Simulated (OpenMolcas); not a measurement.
# C2H5GeN (SMILES C1=[N][GeH2][CH2]1), step by step, part 2 of 3

OpenMolcas 26.06. Earlier steps stand in the parts before.

### 5 The energy along one coordinate at SC-NEVPT2(2,2)/ANO-RCC-VDZP (DKH2, RICD fitting, pt2 variant SC-NEVPT2) (run 4)

step4.input

```
>>> COPY $CurrDir/step2.RasOrb $Project.RasOrb
>>> ForEach K in (1, 2, 3, 4, 5, 6, 7, 8, 9)

&GATEWAY
 Coord = $CurrDir/point$K.xyz
 Basis = ANO-RCC-VDZP
 Group = NoSym
 RICD

&SEWARD

&RASSCF
 FileOrb = $Project.RasOrb
 Spin = 1
 Nactel = 2 0 0
 Inactive = 27
 Ras2 = 2
 OrbListing = Nothing
 OrbAppear = Compact

&CASPT2
 SC-NEVPT2
 Frozen = 12
>>> EndDo
```

Command:

```bash
$ export MOLCAS_MEM=1860
$ pymolcas step4.input > step4.log
```

The log of the run:

```text
--- Start Module: gateway ---

                                              &GATEWAY

                       available to each process: 1.9 GB of memory, 1 thread

++    Symmetry information:
      ---------------------

                    Character Table for C1

                             E
                    a        1  x, y, xy, Rz, z, xz, Ry, yz, Rx, I
--

++    Basis set information:
      ----------------------

      Basis set label: C.ANO-RCC...3S2P1D.

      Electronic valence basis set:
      ------------------
      Associated Effective Charge   6.000000 au
      Associated Actual Charge      6.000000 au
      Nuclear Model: Point charge

      Shell  nPrim  nBasis  Cartesian Spherical Contaminant
         s      14       3        X
         p       9       2        X
         d       4       1                 X

      Basis set label: N.ANO-RCC...3S2P1D.

      Electronic valence basis set:
      ------------------
      Associated Effective Charge   7.000000 au
      Associated Actual Charge      7.000000 au
      Nuclear Model: Point charge

      Shell  nPrim  nBasis  Cartesian Spherical Contaminant
         s      14       3        X
         p       9       2        X
         d       4       1                 X

      Basis set label: GE.ANO-RCC...5S4P2D.

      Electronic valence basis set:
      ------------------
      Associated Effective Charge  32.000000 au
      Associated Actual Charge     32.000000 au
      Nuclear Model: Point charge

      Shell  nPrim  nBasis  Cartesian Spherical Contaminant
         s      20       5        X
         p      17       4        X
         d      11       2                 X

      Basis set label: C.ANO-RCC...3S2P1D.

      Electronic valence basis set:
      ------------------
      Associated Effective Charge   6.000000 au
      Associated Actual Charge      6.000000 au
      Nuclear Model: Point charge

      Shell  nPrim  nBasis  Cartesian Spherical Contaminant
         s      14       3        X
         p       9       2        X
         d       4       1                 X

      Basis set label: H.ANO-RCC...2S1P.

      Electronic valence basis set:
      ------------------
      Associated Effective Charge   1.000000 au
      Associated Actual Charge      1.000000 au
      Nuclear Model: Point charge

      Shell  nPrim  nBasis  Cartesian Spherical Contaminant
         s       8       2        X
         p       4       1        X
--

++    Molecular structure info:
      -------------------------

                    ************************************************
                    **** Cartesian Coordinates / bohr, angstrom ****
                    ************************************************

     Center  Label                x              y              z                     x              y              z
        1      C1              -0.324169      -0.749996      -2.018210             -0.171543      -0.396881      -1.067991
        2      N2               1.986399      -0.056089      -2.143688              1.051157      -0.029681      -1.134391
        3      GE3              1.736955       1.348167       1.171836              0.919157       0.713419       0.620109
[... 5 lines of this table left out ...]
        9      H9              -2.268320      -1.709977       1.532207             -1.200343      -0.904881       0.810809

                    ***************************************
                    *    InterNuclear Distances / bohr    *
                    ***************************************

               1 C1            2 N2            3 GE3           4 C4            5 H5            6 H6
    1 C1       0.000000
    2 N2       2.415777        0.000000
    3 GE3      4.339000        3.609274        0.000000
    4 C4       2.857032        4.448371        3.746872        0.000000
[... 4 lines of this table left out ...]
    9 H9       4.160138        5.860903        5.052161        2.063286        5.216625        7.089198

               7 H7            8 H8            9 H9
    7 H7       0.000000
    8 H8       7.338210        0.000000
    9 H9       6.146115        3.358533        0.000000

                    *******************************************
                    *    InterNuclear Distances / angstrom    *
                    *******************************************

               1 C1            2 N2            3 GE3           4 C4            5 H5            6 H6
    1 C1       0.000000
    2 N2       1.278374        0.000000
    3 GE3      2.296100        1.909946        0.000000
    4 C4       1.511876        2.353977        1.982759        0.000000
[... 4 lines of this table left out ...]
    9 H9       2.201450        3.101456        2.673489        1.091844        2.760519        3.751442

               7 H7            8 H8            9 H9
    7 H7       0.000000
    8 H8       3.883213        0.000000
    9 H9       3.252384        1.777259        0.000000

                    **************************************
                    *    Valence Bond Angles / degree    *
                    **************************************
                          Atom centers                 Phi
                      2 N2       1 C1       4 C4       114.80
                      2 N2       1 C1       5 H5       121.68
                      4 C4       1 C1       5 H5       123.52
                      6 H6       3 GE3      7 H7       110.87
                      1 C1       4 C4       8 H8       114.48
                      1 C1       4 C4       9 H9       114.49
                      8 H8       4 C4       9 H9       108.95

[... 143 lines left out ...]
                                         RASSCF iterations: Energy and convergence statistics
[... 23 lines left out ...]
      conf/sym  11     Coeff  Weight
[... 24 lines left out ...]
      Final state energy(ies):
[... 95 lines left out ...]
      Spin density orbitals for root   1 are written to the SPDORB.1 file
[... 93 lines left out ...]
      Reference energy:       -2230.1692638598
[... 16 lines left out ...]
      Total energy:           -2230.8798914260
[... 322 lines left out ...]
      Convergence after 10 iterations
[... 16 lines left out ...]
      Natural orbitals and occupation numbers for root  1
[... 23 lines left out ...]
::    RASSCF root number  1 Total energy:  -2230.17871452
[... 104 lines left out ...]
 ###    WARNING: User changed nr of frozen orbitals.                         ###
[... 84 lines left out ...]
      Total energy:           -2230.8875055243
[... 15 lines left out ...]
      Reference weight:           0.82233
[... 327 lines left out ...]
      Note: transformation to natural orbitals
[... 12 lines left out ...]
      *                                                    Final results                                                     *
[... 20 lines left out ...]
      Von Neumann Entropy (Root   1) =  0.12236
[... 149 lines left out ...]
      Imaginary shift                            0.00
[... 40 lines left out ...]
      Reference weight:           0.82199
[... 27 lines left out ...]
::    SC-NEVPT2 Root  1     Total energy:  -2230.88043685
[... 316 lines left out ...]
      printout of CI-coefficients larger than  0.05 for root  1
[... 12 lines left out ...]
++    Final optimization conditions:
[... 46 lines left out ...]
      Dipole Moment (debye):
[... 138 lines left out ...]
 Compute H0 matrices for state    1
[... 29 lines left out ...]
  FINAL SC-NEVPT2 RESULT:
[... 246 lines left out ...]
      Nuclear repulsion energy =  257.99963141
[... 91 lines left out ...]
      energy=   -2230.121830
[... 15 lines left out ...]
      RASSCF energy for state  1                  -2230.12182957
[... 104 lines left out ...]
      Natural orbitals for root   1 are written to the RASORB.1 file
[... 92 lines left out ...]
  FINAL PC-NEVPT2 RESULT:
[... 15 lines left out ...]
      Reference energy:       -2230.1218295710
[... 313 lines left out ...]
                                         RASSCF iterations: Energy and convergence statistics
[... 23 lines left out ...]
      conf/sym  11     Coeff  Weight
[... 24 lines left out ...]
      Final state energy(ies):
[... 95 lines left out ...]
      Spin density orbitals for root   1 are written to the SPDORB.1 file
[... 93 lines left out ...]
      Reference energy:       -2230.0900523495
[... 16 lines left out ...]
      Total energy:           -2230.7933205069
[... 321 lines left out ...]
      Convergence after  9 iterations
[... 16 lines left out ...]
      Natural orbitals and occupation numbers for root  1
[... 23 lines left out ...]
::    RASSCF root number  1 Total energy:  -2230.06755310
[... 104 lines left out ...]
 ###    WARNING: User changed nr of frozen orbitals.                         ###
[... 84 lines left out ...]
      Total energy:           -2230.7700952261
[... 15 lines left out ...]
      Reference weight:           0.82011
[... 327 lines left out ...]
      Note: transformation to natural orbitals
[... 12 lines left out ...]
      *                                                    Final results                                                     *
[... 20 lines left out ...]
      Von Neumann Entropy (Root   1) =  0.93809
[... 149 lines left out ...]
      Imaginary shift                            0.00
[... 40 lines left out ...]
      Reference weight:           0.82023
[... 27 lines left out ...]
::    SC-NEVPT2 Root  1     Total energy:  -2230.75828586
[... 316 lines left out ...]
      printout of CI-coefficients larger than  0.05 for root  1
[... 12 lines left out ...]
++    Final optimization conditions:
[... 46 lines left out ...]
      Dipole Moment (debye):
[... 14 lines left out ...]
++    LoProp analysis:
      ----------------

++    Static properties:
      ------------------

      LoProp Charges per center

                   C1       N2       GE3      C4       H5       H6       H7       H8       H9
      Nuclear      6.0000   7.0000  32.0000   6.0000   1.0000   1.0000   1.0000   1.0000   1.0000
      Electronic  -5.9141  -7.4865 -31.4344  -6.4077  -0.9017  -1.0009  -1.0731  -0.8901  -0.8915

      Total        0.0859  -0.4865   0.5656  -0.4077   0.0983  -0.0009  -0.0731   0.1099   0.1085
--

      Natural Bond Order analysis for root number:  1

++    Natural Bond Order analysis
      ---------------------------
      Based on LoProp computed density
      -------------------------------------------------------------------------------------
      Atom A       Atom B       Bond Order
      -------------------------------------------------------------------------------------
      NBO located      0.998 non-bonded electrons on atom C1
      NBO located      0.998 non-bonded electrons on atom N2
      NBO located      1.003 non-bonded electrons on atom GE3
      NBO located      0.997 non-bonded electrons on atom GE3
      NBO located      0.998 non-bonded electrons on atom GE3
      NBO located      0.998 non-bonded electrons on atom GE3
      NBO located      1.001 non-bonded electrons on atom GE3
      NBO located      0.999 non-bonded electrons on atom GE3
      NBO located      0.999 non-bonded electrons on atom GE3
      NBO located      0.999 non-bonded electrons on atom GE3
      NBO located      1.000 non-bonded electrons on atom GE3
      NBO located      1.000 non-bonded electrons on atom GE3
      NBO located      1.000 non-bonded electrons on atom GE3
      NBO located      1.000 non-bonded electrons on atom GE3
      NBO located      1.000 non-bonded electrons on atom GE3
      NBO located      1.000 non-bonded electrons on atom GE3
      NBO located      1.001 non-bonded electrons on atom C4
      NBO located      0.965 non-bonded electrons on atom C4
      The remaining   12.502 electrons are to be considered as diffuse
--

--

      Average orbitals are written to the RASORB file
      Natural orbitals for root   1 are written to the RASORB.1 file
      Spin density orbitals for root   1 are written to the SPDORB.1 file

--- Stop Module: rasscf /rc=_RC_ALL_IS_WELL_ ---
--- Module rasscf spent 2 seconds ---

--- Start Module: caspt2 ---

                                              &CASPT2

                       available to each process: 1.9 GB of memory, 1 thread

 ###############################################################################
 ###    WARNING: User changed nr of frozen orbitals.                         ###
 ###############################################################################

++    Wave function specifications:
      -----------------------------

      Number of closed shell electrons          30
      Number of electrons in active shells       2
      Max number of holes in RAS1 space          0
      Max number of electrons in RAS3 space      0
      Number of inactive orbitals               15
      Number of active orbitals                  2
      Number of secondary orbitals              65
      Spin quantum number                      0.0
      State symmetry                             1
      Number of CSFs                             3
      Number of CASSCF root(s) available         1
      NEVPT2 state passed to geometry opt.       1
      A file JOBMIX will be created
      This is a CASSCF or RASSCF reference function
--

++    Orbital specifications:
      -----------------------

      Symmetry species                           1
                                                 a
      Frozen orbitals                           12
      Inactive orbitals                         15
      Active orbitals                            2
      Secondary orbitals                        65
      Deleted orbitals                           0
      Number of basis functions                 94
--

++    NEVPT2 specifications:
      ----------------------

      Type of calculation                        SS-NEVPT2
      Internal contraction for energies          partially and strongly contracted
                                                 (PC-NEVPT2 and SC-NEVPT2)
      Denominator threshold for SC-NEVPT2        1.00E-09
      Fock operator                              state-specific
      0th-order Hamiltonian                      DYALL
      IPEA shift                                 0.00
      Real shift                                 0.00
      Imaginary shift                            0.00
      The input orbitals will be transformed to quasi-canonical
--

--------------------------------------------------------------------------------
 Estimated memory requirements:
  POLY3 :                   250070
  RHS:                      791696
  SIGMA :                   764800
  PRPCTL:                        0
 Available workspace:    232484812

++ NEVPT2 computation for group   1

********************************************************************************
 Multi-State initialization phase begins for group   1
--------------------------------------------------------------------------------
********************************************************************************
 Compute H0 matrices for state    1
--------------------------------------------------------------------------------
--------------------------------------------------------------------------------
 H0 matrices have been computed.

********************************************************************************
  NEVPT2 EQUATION SOLUTION
--------------------------------------------------------------------------------

  Total nr of NEVPT2 parameters:
   Before reduction:      649220
   After  reduction:      638125

 Variance of |WF0>:       3.1636318054
-----------------------------------------------------------------------------------------------------------------------------

  FINAL PC-NEVPT2 RESULT:

      Reference energy:       -2230.0534599684
      E2 (Non-variational):      -0.7014154383
      E2 (Variational):          -0.7014154383
      Total energy:           -2230.7548754067
      Residual norm:              0.0000000000
      Reference weight:           0.82038

      Contributions to the PC-NEVPT2 correlation energy
      Active & Virtual Only:         -0.0000326149
      One Inactive Excited:          -0.0266421820
      Two Inactive Excited:          -0.6747406414

  FINAL SC-NEVPT2 RESULT:

      Reference energy:       -2230.0534599684
      E2 (Non-variational):      -0.7014113718
      E2 (Variational):          -0.7014113718
      Total energy:           -2230.7548713402
      Residual norm:              0.0000000000
      Reference weight:           0.82039

      Contributions to the SC-NEVPT2 correlation energy
      Active & Virtual only:         -0.0000326526
      One Inactive Excited:          -0.0266381720
      Two Inactive Excited:          -0.6747405472

   (Skip denominator check etc. with SC-NEVPT2 wavefunction)

   (Skipping property calculation,
    use PROP keyword to activate)
--

  Total SC-NEVPT2 energies:
::    SC-NEVPT2 Root  1     Total energy:  -2230.75487134

  A NEW JOBIPH FILE NAMED 'JOBMIX' IS PREPARED.
********************************************************************************
--- Stop Module: caspt2 /rc=_RC_ALL_IS_WELL_ ---

>>> END FOREACH

.##################.
.# Happy landing! #.
.##################.

    Timing: Wall=68.08 User=61.06 System=6.86
```

Run time: 69 s. Hardware: 1 thread of Intel Xeon 6975P-C (Granite Rapids), shared host; peak memory 0.24 GiB.

The scan, from its lowest point:

```csv
H6–Ge3 (Å),energy (kJ/mol)
1.384,19.9
1.538,0.0
1.692,18.5
1.922,75.6
2.230,161.3
2.614,247.2
3.075,308.2
3.691,339.2
4.613,348.2
```

(Continued in part 3 of 3.)
